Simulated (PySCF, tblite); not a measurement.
**C₃H₈OSeSi: geometry, infrared bands and NMR shifts**

What infrared bands and NMR shifts should C₃H₈OSeSi (`O=CCC[Se][SiH3]`) show?

Computed with tblite 0.8.0 and PySCF 2.14.0, with density-fitted response routines of our own, on a single molecule in the gas phase. Atoms count from 0, in the outputs and in this text.

## 1. The starting structure

14 atoms, charge 0, multiplicity 1; geometry from: force field or distance geometry start.

Bonds of the start (Å): O0–C1 1.24, C1–C2 1.52, C2–C3 1.51, C3–Se4 1.94, Se4–Si5 2.27, C1–H6 1.09, C2–H7 1.13, C2–H8 1.11, C3–H9 1.12, C3–H10 1.10, Si5–H11 1.46, Si5–H12 1.48, Si5–H13 1.49.

## 2. Optimising the geometry with GFN2-xTB

The job: settings as JSON, then the geometry in Å.

```
{"job": {"kind": "relax", "xc": "GFN2-xTB", "basis": "xTB"}, "charge": 0, "multiplicity": 1}
O     -2.548600    -1.415700    -0.777500
C     -2.651500    -0.322200    -0.208700
C     -1.492500     0.233200     0.594500
C     -0.296400    -0.689200     0.550600
Se     1.201200    -0.006800     1.574400
Si     2.957800     0.609900     0.273700
H     -3.564600     0.269900    -0.244900
H     -1.895200     0.310500     1.646000
H     -1.243600     1.272900     0.306100
H     -0.629800    -1.624000     1.059500
H     -0.039200    -0.876300    -0.503200
H      2.767800     1.932300    -0.313200
H      3.243300    -0.357500    -0.807500
H      4.190600     0.662600     1.108100
```

Command:

```
> OMP_NUM_THREADS=1 python probes_run.py task.json out
```

This one command runs all jobs of the session in turn.

What it wrote:

```text
step      E/eV     max force
  0    -529.46204    3.026
  1    -529.53174    3.685
  2    -529.61532    0.417
  3    -529.63049    0.325
  4    -529.65142    0.398
  5    -529.66087    0.440
  6    -529.68068    0.331
  7    -529.68974    0.301
  8    -529.69719    0.269
  9    -529.70328    0.210
 10    -529.71070    0.229
 11    -529.71692    0.206
 12    -529.72109    0.175
 13    -529.72446    0.160
 14    -529.72919    0.198
 15    -529.73527    0.223
 16    -529.74093    0.162
 17    -529.74495    0.138
 18    -529.74818    0.161
 19    -529.75138    0.144
 20    -529.75461    0.149
 21    -529.75746    0.124
 22    -529.75985    0.149
 23    -529.76190    0.135
 24    -529.76348    0.094
 25    -529.76459    0.076
 26    -529.76557    0.088
 27    -529.76672    0.121
 28    -529.76802    0.138
 29    -529.76916    0.113
 30    -529.76992    0.060
 31    -529.77042    0.059
 32    -529.77080    0.050
 33    -529.77109    0.048
 34    -529.77139    0.052
 35    -529.77182    0.056
 36    -529.77242    0.071
 37    -529.77303    0.069
 38    -529.77341    0.040
 39    -529.77363    0.038
 40    -529.77386    0.047
 41    -529.77415    0.055
 42    -529.77443    0.046
 43    -529.77460    0.033
 44    -529.77474    0.030
 45    -529.77491    0.043
 46    -529.77512    0.046
 47    -529.77530    0.041
 48    -529.77543    0.041
 49    -529.77554    0.036
 50    -529.77570    0.044
 51    -529.77590    0.043
 52    -529.77608    0.031
 53    -529.77622    0.029
 54    -529.77636    0.039
 55    -529.77661    0.065
 56    -529.77703    0.082
 57    -529.77772    0.082
 58    -529.77871    0.088
 59    -529.78005    0.103
 60    -529.78176    0.127
 61    -529.78369    0.149
 62    -529.78572    0.132
 63    -529.78776    0.140
 64    -529.78990    0.128
 65    -529.79132    0.170
 66    -529.79396    0.218
 67    -529.79603    0.140
 68    -529.79845    0.080
 69    -529.79896    0.066
 70    -529.79981    0.074
 71    -529.80095    0.062
 72    -529.80125    0.046
 73    -529.80152    0.045
 74    -529.80173    0.050
 75    -529.80200    0.050
 76    -529.80230    0.043
 77    -529.80256    0.035
 78    -529.80267    0.017
 79    -529.80270    0.012
 80    -529.80272    0.012
 81    -529.80274    0.011
 82    -529.80277    0.016
 83    -529.80281    0.024
 84    -529.80288    0.028
 85    -529.80296    0.026
 86    -529.80305    0.027
 87    -529.80314    0.028
 88    -529.80325    0.028
 89    -529.80341    0.036
 90    -529.80368    0.043
 91    -529.80402    0.046
 92    -529.80441    0.049
 93    -529.80480    0.058
 94    -529.80516    0.047
 95    -529.80552    0.055
 96    -529.80588    0.052
 97    -529.80622    0.040
 98    -529.80644    0.034
 99    -529.80644    0.115
100    -529.80663    0.027
101    -529.80670    0.024
102    -529.80686    0.035
103    -529.80700    0.043
104    -529.80713    0.026
105    -529.80722    0.023
106    -529.80727    0.017
107    -529.80730    0.016
108    -529.80734    0.016
109    -529.80737    0.015
110    -529.80740    0.012
111    -529.80743    0.013
112    -529.80746    0.014
113    -529.80750    0.024
114    -529.80755    0.016
115    -529.80762    0.031
116    -529.80769    0.019
117    -529.80773    0.017
118    -529.80776    0.018
119    -529.80781    0.035
120    -529.80791    0.053
121    -529.80807    0.068
122    -529.80824    0.071
123    -529.80839    0.046
124    -529.80848    0.052
125    -529.80848    0.064
126    -529.80853    0.013
127    -529.80854    0.010
```

The steps of the relaxation: (not every step is listed)

| step | energy from step 0 (eV) | largest force (eV/Å) |
| --- | --- | --- |
| 0 | 0.0000 | 3.0257 |
| 1 | -0.0697 | 3.6852 |
| 2 | -0.1533 | 0.4166 |
| 3 | -0.1685 | 0.3247 |
| 4 | -0.1894 | 0.3975 |
| 5 | -0.1988 | 0.4397 |
| 6 | -0.2186 | 0.3311 |
| 7 | -0.2277 | 0.3006 |
| 8 | -0.2351 | 0.2693 |
| 19 | -0.2893 | 0.1444 |
| 30 | -0.3079 | 0.0605 |
| 41 | -0.3121 | 0.0547 |
| 52 | -0.3140 | 0.0311 |
| 63 | -0.3257 | 0.1398 |
| 74 | -0.3397 | 0.0503 |
| 85 | -0.3409 | 0.0262 |
| 96 | -0.3438 | 0.0523 |
| 107 | -0.3453 | 0.0163 |
| 118 | -0.3457 | 0.0183 |
| 122 | -0.3462 | 0.0707 |
| 123 | -0.3464 | 0.0460 |
| 124 | -0.3464 | 0.0522 |
| 125 | -0.3464 | 0.0644 |
| 126 | -0.3465 | 0.0127 |
| 127 | -0.3465 | 0.0103 |

Close pairs (by a distance rule), those that changed most:

```
   bond  before (Å)  after (Å)  change (Å)
  O0–C1       1.237      1.197      -0.040
 C3–Se4       1.938      1.976      +0.038
Si5–H13       1.490      1.453      -0.036
  C2–H7       1.129      1.094      -0.034
  C3–H9       1.115      1.091      -0.025
  C1–H6       1.089      1.109      +0.020
Si5–H12       1.479      1.460      -0.018
  C1–C2       1.516      1.503      -0.013
```

The final coordinates are the input of the step that follows.

## 3. Infrared spectrum with GFN2-xTB

The job: settings as JSON, then the geometry in Å.

```
{"job": {"kind": "ir", "xc": "GFN2-xTB", "basis": "xTB"}, "charge": 0, "multiplicity": 1}
O     -2.552225    -1.214616    -0.836519
C     -2.375461    -0.157173    -0.304097
C     -1.193357     0.213074     0.546509
C     -0.217523    -0.937433     0.711342
Se     1.335394    -0.446792     1.829927
Si     2.555939     0.664644     0.262158
H     -3.108061     0.669075    -0.407558
H     -1.566611     0.543585     1.520565
H     -0.709429     1.078336     0.082892
H     -0.698699    -1.778399     1.211971
H      0.161319    -1.275538    -0.253643
H      1.809737     1.838209    -0.195283
H      2.780353    -0.239674    -0.862244
H      3.777946     1.042230     0.951839
```

What it wrote:

```text
mode    cm-1     km/mol
  1      24.4      5.11
  2      40.8      2.13
  3      76.6      0.67
  4     148.7      2.65
  5     152.3      7.37
  6     156.3      2.02
  7     221.1      0.95
  8     372.2     27.53
  9     509.7     36.06
 10     520.4     30.18
 11     540.5      2.83
 12     675.8     11.76
 13     721.2      9.62
 14     735.1    262.78
 15     756.4    546.23
 16     784.0    178.59
 17     803.2     22.33
 18     943.1     21.93
 19     962.3      3.65
 20    1080.5     12.75
 21    1092.7      4.61
 22    1189.9      2.09
 23    1226.3      0.09
 24    1292.0     93.11
 25    1373.4     28.33
 26    1424.2     20.16
 27    1435.3      0.27
 28    1794.1    300.39
 29    2249.6    260.33
 30    2285.3    199.66
 31    2351.4    217.83
 32    2747.8    151.58
 33    2942.0      5.72
 34    2961.8      4.20
 35    2975.2     14.04
 36    2985.2      7.83
```

The strongest bands and the atoms that carry them (share of the mass-weighted mode):

```
cm⁻¹  km/mol                         atoms
 735   262.8            H13 53 %, H12 39 %
 756   546.2  H11 41 %, H13 40 %, H12 13 %
 784   178.6            H11 48 %, H12 40 %
1794   300.4              C1 59 %, O0 39 %
2250   260.3                      H11 95 %
2285   199.7                      H12 95 %
2351   217.8                      H13 96 %
2748   151.6                       H6 94 %
```

## 4. Nuclear shieldings: PBE0/pcSseg-1

The job, as its differences from that of step 3:

```diff
@@ -1,2 +1,2 @@
-{"job": {"kind": "ir", "xc": "GFN2-xTB", "basis": "xTB"}, "charge": 0, "multiplicity": 1}
+{"job": {"kind": "nmr", "xc": "PBE0", "basis": "pcSseg-1"}, "charge": 0, "multiplicity": 1}
 O     -2.552225    -1.214616    -0.836519
```

With the program's defaults for keys left out, this is: GIAO PBE0/pcSseg-1 NMR shielding, non-relativistic, gas phase.

What it wrote:

```text
coarse grid: 54240 points
cycle   1  E = -2884.3634384086  dE = -4.336e-01  |g| = 9.805e-01  |ddm| = 3.464e+00
cycle   2  E = -2883.9998064091  dE =  3.636e-01  |g| = 1.594e+00  |ddm| = 2.244e+00
cycle   3  E = -2884.4676092960  dE = -4.678e-01  |g| = 3.167e-01  |ddm| = 1.896e+00
cycle   4  E = -2884.4846883523  dE = -1.708e-02  |g| = 6.357e-02  |ddm| = 2.426e-01
cycle   5  E = -2884.4852507251  dE = -5.624e-04  |g| = 2.361e-02  |ddm| = 7.009e-02
cycle   6  E = -2884.4853936689  dE = -1.429e-04  |g| = 6.267e-03  |ddm| = 2.846e-02
cycle   7  E = -2884.4854028519  dE = -9.183e-06  |g| = 2.022e-03  |ddm| = 6.729e-03
final grid: 112808 points
cycle   8  E = -2884.4854624325  dE =  1.049e-06  |g| = 3.072e-03  |ddm| = 4.724e-03
cycle   9  E = -2884.4854583925  dE =  4.040e-06  |g| = 5.500e-03  |ddm| = 6.284e-03
cycle  10  E = -2884.4854643632  dE = -5.971e-06  |g| = 6.501e-04  |ddm| = 4.243e-03
cycle  11  E = -2884.4854644481  dE = -8.489e-08  |g| = 6.350e-05  |ddm| = 4.903e-04
cycle  12  E = -2884.4854644492  dE = -1.107e-09  |g| = 1.243e-05  |ddm| = 7.448e-05
cycle  13  E = -2884.4854644493  dE = -2.001e-11  |g| = 3.647e-06  |ddm| = 1.278e-05
converged SCF energy = -2884.4854644493

GIAO shielding tensors (ppm)
atom      isotropic    diamagn.    paramagn.     s11        s22        s33       span
  0 O     -355.877     400.686    -756.564   -997.489   -453.766    383.622   1381.111
  1 C      -18.599     245.995    -264.593   -114.487    -35.651     94.342    208.829
  2 C      134.007     253.601    -119.594    102.217    118.751    181.052     78.835
  3 C      161.364     248.719     -87.356    145.638    159.287    179.166     33.528
  4 Se    2039.527    3000.348    -960.821   1663.330   1828.475   2626.776    963.446
  5 Si     410.075     879.387    -469.313    364.583    404.265    461.376     96.793
  6 H       21.628      26.328      -4.700     18.924     19.753     26.209      7.284
  7 H       28.954      30.843      -1.889     25.452     27.395     34.014      8.562
  8 H       28.870      32.939      -4.069     24.561     28.714     33.334      8.773
  9 H       29.059      30.980      -1.920     22.144     28.067     36.968     14.823
 10 H       29.060      32.483      -3.423     22.450     28.434     36.294     13.844
 11 H       27.035      29.450      -2.415     22.409     25.655     33.042     10.633
 12 H       27.086      29.049      -1.962     22.776     24.906     33.578     10.802
 13 H       27.166      28.309      -1.143     23.294     24.433     33.772     10.479
```

Wall time 62 s (1 thread of Arm Neoverse N1, shared host); peak memory 0.77 GiB.

Shifts follow as δ = σ(reference) − σ, with reference shieldings (ppm) from runs at the same level and on the same kind of geometry: 1H TMS 31.72, 13C TMS 186.9, 29Si TMS 349.2, 17O H2O 336.1, 77Se Me2Se 1758. The references are single molecules in the gas phase, so shifts against H2O, NH3, PH3, H3PO4 or CFCl3 are not on the usual liquid scales and can be off by tens of ppm. Atoms listed in one row are averaged.

```csv
atoms,environment,σ (ppm),δ (ppm)
C1,aldehyde carbonyl carbon,-18.6,205.5
C2,sp3 CH2 α to a carbonyl,134.0,52.9
C3,sp3 CH2 bonded to Se,161.4,25.6
H6,hydrogen on an aldehyde carbonyl carbon,21.63,10.09
"H11, H12, H13",hydrogen on a silicon bonded to Se,27.10,4.62
"H7, H8",hydrogen on an sp3 CH2 α to a carbonyl,28.91,2.81
"H9, H10",hydrogen on an sp3 CH2 bonded to Se,29.06,2.66
O0,aldehyde oxygen,-355.9,692.0
Se4,"selenium bonded to C, Si",2040,-281
Si5,"silicon bonded to Se, 3 H",410.1,-60.9
```

The run also stored atomic charges by several schemes (e):

```csv
atoms,Mulliken,IAO,Hirshfeld,ESP fit
O0,-0.35,-0.39,-0.22,-0.49
C1,0.24,0.27,0.14,0.52
C2,-0.27,-0.31,-0.08,0.15
C3,-0.30,-0.35,-0.08,-0.22
Se4,-0.34,-0.11,-0.05,-0.22
Si5,0.49,0.48,0.27,0.11
```

Mayer bond orders: O0–C1 2.04, C1–C2 0.98, C2–C3 0.98, C3–Se4 1.03, Se4–Si5 0.96.

The fields below are evaluated on a grid from the run's orbitals.

Frontier orbitals at PBE0/pcSseg-1, with the share of their density that lies nearest to each atom:

```
orbital  energy (eV)                    lies on
   HOMO        -6.63                   Se4 76 %
   LUMO        -0.77  C1 44 %; O0 33 %; H6 10 %
```

ELF in a plane through or near 5 of the atoms.

Ten even steps from ' ' (0.00) to '@' (1.00):
```
                                                        
                                                        
                                                        
                ::==--                                  
              ..%%@@@@--    ....      ..::              
              ::@@@@@@++    %%%%--    **@@##..          
        ::::..::@@@@@@==  ==@@@@##  ..%%@@@@++          
      ==%%@@**--##@@%%..  ++@@@@##..::%%@@@@++          
    ..@@@@@@@@**  ::==..  ..%%##::**++++##==..          
    ::@@@@@@@@**..::**==..  ++--**####==--..            
    ..@@@@@@@@**::##%%++====%%@@++++++==--..            
      ++@@@@##==**%%**==**##::##**....::::..            
        ..    ..++##++--**##--##%%..                    
              ..++%%%%**++==%%@@@@##                    
              ..**%%%%##==..%%@@@@@@..                  
                **##%%**::  ==@@@@%%                    
                ::++**==..    ++**..                    
                                                        
                                                        
                                                        
```
The map spans 13.1 Å across and 8.9 Å up, centred on the molecule. Atoms in the plane (x, y in Å): C2 (1.1, 0.3), C3 (0.3, -1.0), H8 (0.5, 1.2), H9 (0.9, -1.8), H13 (-3.9, 0.3).

log10 of the density (e/Å³) in the same plane.

Ten even steps from ' ' (-4.0) to '@' (1.6):
```
                                                        
                                                        
              ..........                                
          ....::------::......................          
        ....::--======--::::------::::----::::          
      ..::::--==++++++==----======----====--::..        
    ..::----====++**++==--==++**++====++++==--::        
    ::--==++++++******====++**##**++++****++--::..      
  ..::==++************++==++**######****++==--::        
  ..::==++####**##****++++++**##@@##****++==--..        
  ..::==++******************######****++++==--..        
    ::--==++++++************####**++++++==--::..        
    ..::::--====++****##**######**++==------::          
      ..::::--==++**********######++----::::..          
        ....::--==++++++++++******++--::..              
            ..--======++====++++++==--..                
            ..::----====------==----::                  
                ..::::::::..........                    
                      ..                                
                                                        
```
The map spans 13.1 Å across and 8.9 Å up, centred on the molecule. Atoms in the plane (x, y in Å): C2 (1.1, 0.3), C3 (0.3, -1.0), H8 (0.5, 1.2), H9 (0.9, -1.8), H13 (-3.9, 0.3).

On the surface of density 0.002 e/bohr³ the electrostatic potential runs from -1.45 V near O0 to 1.29 V near H11.

## 5. Results

| quantity | value |
| --- | --- |
| strongest single infrared mode (GFN2-xTB) | 756 cm⁻¹, 546 km/mol |
| zero-point energy (GFN2-xTB) | 60.8 kcal/mol |
| 13C shifts against TMS (PBE0/pcSseg-1) | 205.5, 52.9, 25.6 ppm |
| 1H shifts against TMS (PBE0/pcSseg-1, means over atoms taken as alike) | 10.09, 4.62, 2.81, 2.66 ppm |
| 17O shifts against H2O (PBE0/pcSseg-1) | 692.0 ppm |
| 77Se shifts against Me2Se (PBE0/pcSseg-1) | -281 ppm |
| 29Si shifts against TMS (PBE0/pcSseg-1) | -60.9 ppm |
| surface potential, least and greatest | -1.45 V and 1.29 V |

In words: Relaxing lowered the energy by 0.346 eV in 127 steps; the close pair that moved most is O0–C1, from 1.237 to 1.197 Å. All 36 modes are real, so the xTB geometry is a minimum. The strongest single mode, at 756 cm⁻¹, moves mainly H11 and H13. GFN2-xTB is a fitted tight-binding method: band positions and strengths are rough. Its intensities can rank the bands wrongly. C1 (aldehyde carbonyl carbon) lies farthest downfield among carbon, at 205.5 ppm; the double bond to the heteroatom, with no lone-pair donor beside it, deshields it most. The most deshielded hydrogen is H6 (hydrogen on an aldehyde carbonyl carbon), at 10.09 ppm: the formyl region, downfield of aromatic protons. At PBE0/pcSseg-1: The largest span, 1381 ppm, is at O0, where the paramagnetic term is -757 ppm. At PBE0/pcSseg-1, counted by nearest atom on the grid, the HOMO lies on Se4 76 %, the LUMO on C1 44 %; O0 33 %. Spin-orbit coupling is left out, which matters for shieldings and couplings at and beside the heavy atoms.
